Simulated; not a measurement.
# CuPb4: a trial structure relaxed, part 2 of 2

The task: take a trial cell of CuPb4 to zero force and stress.

DFT PBE, scalar-relativistic, plane waves, PAW. Earlier steps stand in the parts before.

## Step 4: Relaxation on the finer mesh

The end of the coarse run is made exact in the group found at a tolerance of 0.06 Å and reduced to its primitive cell.

File input.yaml:

```yaml
crystal:
  lattice:
    - [-3.3490666299, 3.3490666299, 3.3490666299]
    - [3.3490666299, -3.3490666299, 3.3490666299]
    - [3.3490666299, 3.3490666299, -3.3490666299]
  atoms:
    - { symbol: Cu, position: [0.0, 0.0, 0.0] }
    - { symbol: Pb, position: [0.5, 0.5, 0.5] }
    - { symbol: Pb, position: [0.5, 0.0, 0.0] }
    - { symbol: Pb, position: [0.0, 0.0, 0.5] }
    - { symbol: Pb, position: [0.0, 0.5, 0.0] }
basis:
  ecutwfc: 420
kpoints:
  mp_grid: { grid: [8, 8, 8] }
hamiltonian:
  xc: pbe
scf:
  occupations: { method: gaussian, width: 0.1 }
output:
  forces: true
  stress: true
  eigenvalues: true
  write_density: true
  write_potential: true
  elf: true
  volumetric_format: npy
relax:
  adjacent_minimum: "off"
  f_tol: 0.01
  max_steps: 80
  cell: { stress_tol: 0.05 }
```

Run with:

```console
dft run input.yaml --threads 1 --pin off --max-ram 2048MiB --backend cpu --events-out ev --progress --plain --runs-dir out
```

What it wrote, cut to the lines that bear on the results:

```text
Warning: RAYON_NUM_THREADS=1 ignored (pool sized by the plan → 1); use --threads N
[...]
Pseudopotentials: kind: paw
Pseudopotential: Cu, paw, valence charge 19, recommended cutoff 420 eV (normal), Cu.paw
Pseudopotential: Pb, paw, valence charge 14, recommended cutoff 420 eV (normal), Pb.paw
Functional definition: PBE
[...]
Crystal: 5 atoms, lattice volume = 150.256 Å³
Basis set: ecut = 420 eV, 2899 PW (Γ), exchange–correlation on 80×80×80 points (8 copies of the dense FFT grid, shifted against one another)
Bands: 45, of which v1, the nominal top of the filled ones, is band 38 counted from 1 (37 counted from 0)
Symmetry: 48 space group operations
Space group: Im-3m (ITA 229), of the structure as read, at distance tolerance 5.3e-5 Å
k-points: 29 of 512
[...]
SCF iter   1: F=—  HF=-54249.667215 eV  |F-HF|=—  |Δ(HF+E_count)|=         —  Δρ=1.22e-3  dr2=1.35e-3  ethr=1.77e-3  ⟨swp⟩=8.8  Hψ=5762  notcnv=0  defer=2
[...]
  atom   5  Pb     0.00000000    -0.00000000     0.00000000
[...]
--- Stress (GPa, compression-positive) ---
       -0.037852       0.000000       0.000000
        0.000000      -0.037852       0.000000
        0.000000       0.000000      -0.037852
  P = ⅓ Tr σ = -0.0379 GPa (-0.379 kbar)
--- Band table (eV; the first three rows and the last of 29) ---
[...]
--- Relaxed structure (2 steps of the walk, 2 accepted, 1 SCFs on fresh bases) ---
  F+E_penalty+E_count = -54249.66958400 eV   max|allowed force component| = 5.435e-29 eV/Å   (the final SCF, on the basis selected at the relaxed cell)
  cell:  # Å, volume = 151.1496 Å³
    - [-3.3556942460741523, 3.3556942460741523, 3.3556942460741523]
    - [3.3556942460741523, -3.3556942460741523, 3.3556942460741523]
    - [3.3556942460741523, 3.3556942460741523, -3.3556942460741523]
  atoms:
    - { symbol: Cu, position: [2.9576894572637724e-36, 1.3964786931131483e-36, 1.3216004790052048e-36] }
    - { symbol: Pb, position: [0.5, 0.5, 0.5] }
    - { symbol: Pb, position: [0.5, 0.0, 0.0] }
    - { symbol: Pb, position: [0.0, 0.0, 0.5] }
    - { symbol: Pb, position: [0.0, 0.5, 0.0] }
```

Run time: 37 s. Hardware: 1 thread of Arm Neoverse V1, shared host; peak memory 0.49 GiB.

Relaxation path:

| step | E - E(step 1) (eV/cell) | largest force component (eV/Å) | pressure (GPa) | volume (Å³) |
| --- | --- | --- | --- | --- |
| 1 | 0.0000 | 0.0000 | 0.21 | 150.26 |
| 2 | -0.0003 | 0.0000 | -0.04 | 151.15 |
| 3 | -0.0005 | 0.0000 | -0.04 | 151.15 |

Step 1 is the start. Step 3 repeats the geometry before it on a plane-wave basis chosen anew for that cell, so its energy need not be comparable with the rows above.

Lengths and angles in the start's conventional setting:

|  | before | after | change |
| --- | --- | --- | --- |
| a (Å) | 6.698 | 6.711 | +0.2 % |
| b (Å) | 6.698 | 6.711 | +0.2 % |
| c (Å) | 6.698 | 6.711 | +0.2 % |
| volume (Å³/atom) | 30.05 | 30.23 | +0.6 % |
| shortest distance (Å) | 2.900 | 2.906 | +0.2 % |
| space group (0.01 Å) | Im-3m | Im-3m | same |

Forces and stress were held to the start's 48 operations: a distortion of lower symmetry was not tested.

Axes a, b and c in the maps are those of this run's conventional cell (a, b, c = 6.711, 6.711, 6.711 Å).

Density in a lattice plane of the grid's cell (edges 6.71 and 6.71 Å, at 0.250 of the third edge), which holds Pb.

Values in e/Å³, 12 rows by 12 columns:
```
0.09 0.13 0.29 0.44 0.27 0.10 0.06 0.10 0.27 0.44 0.29 0.13
0.13 0.29 1.61 3.65 1.61 0.27 0.11 0.27 1.61 3.65 1.61 0.29
0.15 0.44 3.65 9.28 3.65 0.44 0.15 0.44 3.65 9.28 3.65 0.44
0.11 0.27 1.61 3.65 1.61 0.29 0.13 0.29 1.61 3.65 1.61 0.27
0.06 0.10 0.27 0.44 0.29 0.13 0.09 0.13 0.29 0.44 0.27 0.10
0.04 0.06 0.11 0.15 0.13 0.09 0.07 0.09 0.13 0.15 0.11 0.06
0.06 0.10 0.27 0.44 0.29 0.13 0.09 0.13 0.29 0.44 0.27 0.10
0.11 0.27 1.61 3.65 1.61 0.29 0.13 0.29 1.61 3.65 1.61 0.27
0.15 0.44 3.65 9.28 3.65 0.44 0.15 0.44 3.65 9.28 3.65 0.44
0.13 0.29 1.61 3.65 1.61 0.27 0.11 0.27 1.61 3.65 1.61 0.29
0.09 0.13 0.29 0.44 0.27 0.10 0.06 0.10 0.27 0.44 0.29 0.13
0.07 0.09 0.13 0.15 0.11 0.06 0.04 0.06 0.11 0.15 0.13 0.09
```
Columns run along the first of these edges and rows up along the second, over one cell in 12 and 12 even steps from the bottom left corner. Atoms in the plane (fractional): Pb at (0.25, 0.25), Pb at (0.75, 0.25), Pb at (0.25, 0.75), Pb at (0.75, 0.75).

ELF in the same plane.

Ten even steps from ' ' (0.00) to '@' (0.40):
```
====++**############++==--==++############**++==
++++**%%%%@@@@@@@@%%##++==++##%%@@@@@@@@%%%%**++
++**%%@@@@%%##%%@@@@%%##++##%%@@@@%%##%%@@@@%%**
**##%%@@**..  ..**@@%%##**##%%@@**..  ..**@@%%##
**##%%@@==      ==@@%%##**##%%@@==      ==@@%%##
**##%%@@**..  ..**@@%%##**##%%@@**..  ..**@@%%##
++##%%@@@@%%##%%@@@@%%**++**%%@@@@%%##%%@@@@%%##
==++##%%@@@@@@@@%%%%**++++++**%%%%@@@@@@@@%%##++
--==++############**++======++**############++==
----==++**********++==========++**********++==--
--==++############**++======++**############++==
==++##%%@@@@@@@@%%%%**++++++**%%%%@@@@@@@@%%##++
++##%%@@@@%%##%%@@@@%%**++**%%@@@@%%##%%@@@@%%##
**##%%@@**..  ..**@@%%##**##%%@@**..  ..**@@%%##
**##%%@@==      ==@@%%##**##%%@@==      ==@@%%##
**##%%@@**..  ..**@@%%##**##%%@@**..  ..**@@%%##
++**%%@@@@%%##%%@@@@%%##++##%%@@@@%%##%%@@@@%%**
++++**%%%%@@@@@@@@%%##++==++##%%@@@@@@@@%%%%**++
====++**############++==--==++############**++==
======++**********++==------==++**********++====
```
Columns run along the first of these edges and rows up along the second, over one cell in 24 and 20 even steps from the bottom left corner. Atoms in the plane (fractional): Pb at (0.25, 0.25), Pb at (0.75, 0.25), Pb at (0.25, 0.75), Pb at (0.75, 0.75).

Both are smooth fields of the valence electrons: close to the nuclei they are not physical.

## Step 5: Summary of results

The summary covers parts 1 to 2. Changes of volume or cell count from the first structure of part 1.

| quantity | value |
| --- | --- |
| symmetry at the end (tolerance 0.05 Å) | space group Im-3m (No. 229) |
| conventional cell | a = 6.711 Å, b = 6.711 Å, c = 6.711 Å, α = 90.00°, β = 90.00°, γ = 90.00° |
| volume | 30.23 Å³/atom |
| energy over the elements | +0.23 eV/atom |
| gap on the mesh | none (metal) |

In words: The space group Im-3m (No. 229) is kept, and the volume per atom grows by 16.0 % from the first guess. The formation energy is positive, so the separate elements lie lower. No finished test with a distortion of lower symmetry is shown, so the end may be a saddle point. The runs treat Pb without spin-orbit coupling.
